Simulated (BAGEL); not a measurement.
# CH3F3Si (SiMeF3) at PBE0/cc-pVDZ (density fitting with qzvpp-jkfit)

Aim: the energy change on altering one bond length of CH3F3Si (SiMeF3) at PBE0/cc-pVDZ (density fitting with qzvpp-jkfit), from 2 runs. 

The results are computed with BAGEL 1.2.2.

4 further runs of the same task are left out: 2 that didn't finish, 2 set aside as unsound or not needed.

**1. Starting point**

CH3F3Si: 8 atoms, total charge 0, spin state singlet. SMILES: `C[Si](F)(F)F`. Geometry: relaxed at GFN2-xTB.

Bond lengths: Si1–C2 1.870 Å, Si1–F6 1.587 Å, Si1–F7 1.587 Å, Si1–F8 1.587 Å, C2–H3 1.086 Å, C2–H4 1.087 Å, C2–H5 1.087 Å. Some angles: C2–Si1–F6 114.4°, C2–Si1–F7 114.2°, C2–Si1–F8 114.4°, F6–Si1–F7 104.3°, F6–Si1–F8 104.0°, F7–Si1–F8 104.3°, Si1–C2–H3 111.3°, Si1–C2–H4 111.3°, Si1–C2–H5 111.3°, H3–C2–H4 107.6°.

**2. A single-point energy at PBE0/cc-pVDZ (density fitting with qzvpp-jkfit)**

calc.json reads:

```json
{ "bagel" : [

{
  "title" : "molecule",
  "basis" : "cc-pvdz.json",
  "df_basis" : "qzvpp-jkfit",
  "angstrom" : true,
  "geometry" : [
    { "atom" : "Si", "xyz" : [      -0.001490,       0.002900,      -0.837970 ] },
    { "atom" : "C", "xyz" : [       0.001870,      -0.002810,       1.032360 ] },
    { "atom" : "H", "xyz" : [      -1.008150,       0.052670,       1.428860 ] },
    { "atom" : "H", "xyz" : [       0.557480,       0.842940,       1.428490 ] },
    { "atom" : "H", "xyz" : [       0.458820,      -0.908230,       1.423800 ] },
    { "atom" : "F", "xyz" : [       1.442290,      -0.020010,      -1.496840 ] },
    { "atom" : "F", "xyz" : [      -0.707120,       1.269360,      -1.483570 ] },
    { "atom" : "F", "xyz" : [      -0.743700,      -1.236820,      -1.495130 ] }
  ]
},

{ "title" : "ks", "xc_func" : "pbe0", "charge" : 0 },

{ "title" : "print", "file" : "orbitals.molden", "orbitals" : true }

]}
```

The basis set cc-pVDZ is read from a file made from the Basis Set Exchange's data (not shown).

Run with:

```console
BAGEL_NUM_THREADS=1 BAGEL calc.json > calc.out
```

The log of the run:

```text
* using 1 threads per process

  ===============================================================
  ===============================================================

  *** Geometry ***

  { "atom" : "Si", "xyz" : [     -0.002816,      0.005480,     -1.583534 ] },
  { "atom" : "C", "xyz" : [      0.003534,     -0.005310,      1.950878 ] },
  { "atom" : "H", "xyz" : [     -1.905127,      0.099532,      2.700154 ] },
  { "atom" : "H", "xyz" : [      1.053485,      1.592926,      2.699455 ] },
  { "atom" : "H", "xyz" : [      0.867044,     -1.716306,      2.690592 ] },
  { "atom" : "F", "xyz" : [      2.725533,     -0.037813,     -2.828618 ] },
  { "atom" : "F", "xyz" : [     -1.336263,      2.398743,     -2.803541 ] },
  { "atom" : "F", "xyz" : [     -1.405389,     -2.337251,     -2.825386 ] },

  Number of auxiliary basis functions:      488

  Since a DF basis is specified, we compute 2- and 3-index integrals:
    o Being stored without compression. Storage requirement is 0.031 GB

  Number of basis functions:       89
  Number of electrons      :       50

    * METHOD: MOLECULE                             0.17

  *** Kohn-Sham DFT ***

    * Removing 14852 points whose weight is below 1.00e-10
    * Grid points: 104396

  === Nuclear Repulsion ===
   261.9277949919

       - DIIS with orbital gradients will be used.

  === KS iteration (pbe0 / cc-pvdz.json) ===
      0       -590.10323722          0.10425905           0.33
      1       -468.80622096          0.18595627           0.33
      2       -549.32873950          0.12197234           0.39
      3       -617.46114214          0.11642735           0.30
      4       -624.73863386          0.07106350           0.31
      5       -627.12895926          0.04698871           0.41
      6       -628.19898102          0.02546881           0.37
      7       -628.53763994          0.01304075           0.36
      8       -628.65698809          0.00427771           0.33
      9       -628.66937646          0.00224800           0.32
     10       -628.67412724          0.00026119           0.40
     11       -628.67416768          0.00007312           0.35
     12       -628.67417187          0.00002636           0.34
     13       -628.67417246          0.00000671           0.33
     14       -628.67417249          0.00000251           0.33
     15       -628.67417249          0.00000027           0.33
     16       -628.67417249          0.00000022           0.33
     17       -628.67417249          0.00000006           0.35
     18       -628.67417249          0.00000002           0.37
     19       -628.67417249          0.00000001           0.36
    * SCF iteration converged.

    * Permanent dipole moment:
           (   -0.002157,     0.001226,    -1.196395) a.u.

    * METHOD: KS                                   7.49

    * METHOD: PRINT                                0.01

  ===============================================================
```

It took 8.1 s on 1 thread of Intel Xeon 6975P-C (Granite Rapids), shared host; peak memory 0.45 GiB.

**3. The distorted shape, same level**

input.json reads:

```json
{ "bagel": [

{
  "title": "molecule",
  "basis": "cc-pvdz.json",
  "df_basis": "qzvpp-jkfit",
  "angstrom": "true",
  "geometry": [
    { "atom": "Si", "xyz": [    0.592274,    0.994670,   -0.312245 ] },
    { "atom": "C", "xyz": [    0.595634,    0.988960,    1.558085 ] },
    { "atom": "H", "xyz": [   -0.414386,    1.044440,    1.954585 ] },
    { "atom": "H", "xyz": [    1.151244,    1.834710,    1.954215 ] },
    { "atom": "H", "xyz": [    1.052584,    0.083540,    1.949525 ] },
    { "atom": "F", "xyz": [    2.036054,    0.971760,   -0.971115 ] },
    { "atom": "F", "xyz": [   -0.113356,    2.261130,   -0.957845 ] },
    { "atom": "F", "xyz": [   -0.743700,   -1.236820,   -1.495130 ] }
  ]
},
{
  "title": "ks",
  "xc_func": "pbe0"
},
{
  "title": "print",
  "file": "orbitals.molden",
  "orbitals": "true"
}

]}
```

The basis set cc-pVDZ is read from a file made from the Basis Set Exchange's data (not shown).

Run with:

```console
BAGEL_NUM_THREADS=1 BAGEL input.json > input.out
```

The log of the run:

```text
* using 1 threads per process

  ===============================================================
  ===============================================================

  *** Geometry ***

  { "atom" : "Si", "xyz" : [      1.119236,      1.879654,     -0.590058 ] },
  { "atom" : "C", "xyz" : [      1.125585,      1.868864,      2.944354 ] },
  { "atom" : "H", "xyz" : [     -0.783076,      1.973706,      3.693630 ] },
  { "atom" : "H", "xyz" : [      2.175536,      3.467099,      3.692931 ] },
  { "atom" : "H", "xyz" : [      1.989095,      0.157868,      3.684068 ] },
  { "atom" : "F", "xyz" : [      3.847584,      1.836360,     -1.835141 ] },
  { "atom" : "F", "xyz" : [     -0.214212,      4.272916,     -1.810065 ] },
  { "atom" : "F", "xyz" : [     -1.405389,     -2.337251,     -2.825386 ] },

  Number of auxiliary basis functions:      488

  Since a DF basis is specified, we compute 2- and 3-index integrals:
    o Being stored without compression. Storage requirement is 0.031 GB

  Number of basis functions:       89
  Number of electrons      :       50

    * METHOD: MOLECULE                             0.23

  *** Kohn-Sham DFT ***

    * Removing 13573 points whose weight is below 1.00e-10
    * Grid points: 105675

  === Nuclear Repulsion ===
   229.2297043892

       - DIIS with orbital gradients will be used.

  === KS iteration (pbe0 / cc-pvdz.json) ===
      0       -592.25575622          0.09319107           0.49
      1       -474.70713398          0.16127362           0.50
      2       -550.25406390          0.10973786           0.45
      3       -621.00943794          0.08921300           0.49
      4       -627.98583528          0.02541643           0.45
      5       -615.00258481          0.05186055           0.44
      6       -628.09743970          0.02272175           0.45
      7       -627.90571862          0.02371008           0.48
      8       -628.20614084          0.01604160           0.46
      9       -628.47515835          0.00318579           0.46
     10       -628.48307649          0.00161217           0.47
     11       -628.48533957          0.00034474           0.46
     12       -628.48543293          0.00013130           0.46
     13       -628.48544950          0.00006329           0.45
     14       -628.48545414          0.00001502           0.45
     15       -628.48545486          0.00000868           0.44
     16       -628.48545502          0.00000594           0.45
     17       -628.48545504          0.00000445           0.44
     18       -628.48545506          0.00000196           0.44
     19       -628.48545506          0.00000116           0.47
     20       -628.48545506          0.00000139           0.47
     21       -628.48545506          0.00000018           0.45
     22       -628.48545506          0.00000011           0.46
     23       -628.48545506          0.00000008           0.46
     24       -628.48545506          0.00000005           0.46
     25       -628.48545506          0.00000003           0.47
     26       -628.48545506          0.00000003           0.49
     27       -628.48545506          0.00000001           0.48
    * SCF iteration converged.

    * Permanent dipole moment:
           (   -0.843404,    -1.399388,    -2.078778) a.u.

    * METHOD: KS                                  13.66

    * METHOD: PRINT                                0.01

  ===============================================================
```

It took 14 s on 1 thread of Intel Xeon 6975P-C (Granite Rapids), shared host; peak memory 0.45 GiB.

**4. Outcome**

Level: PBE0/cc-pVDZ (density fitting with qzvpp-jkfit).

```
                                                          quantity          value
                                         first shape: total energy  -628.67417 Eh
                                        first shape: dipole moment         3.04 D
                                          first shape: HOMO energy      -10.50 eV
                                          first shape: LUMO energy        1.27 eV
                                        first shape: HOMO–LUMO gap       11.77 eV
                                     distorted shape: total energy  -628.48546 Eh
                                    distorted shape: dipole moment         6.72 D
                                      distorted shape: HOMO energy       -7.52 eV
                                      distorted shape: LUMO energy       -3.64 eV
                                    distorted shape: HOMO–LUMO gap        3.88 eV
energy change with the Si1–F8 bond stretched from 1.587 to 2.857 Å       5.135 eV
```

In words: One bond (distorted shape) is far stretched, which a spin-restricted single reference describes badly; a broken-symmetry solution may lie lower. With the Si1–F8 bond stretched from 1.587 to 2.857 Å the energy rises by 5.14 eV (118 kcal/mol). The first shape isn't relaxed at this level, so the change isn't measured from a minimum. A restricted reference can't describe the breaking bond well at this length.
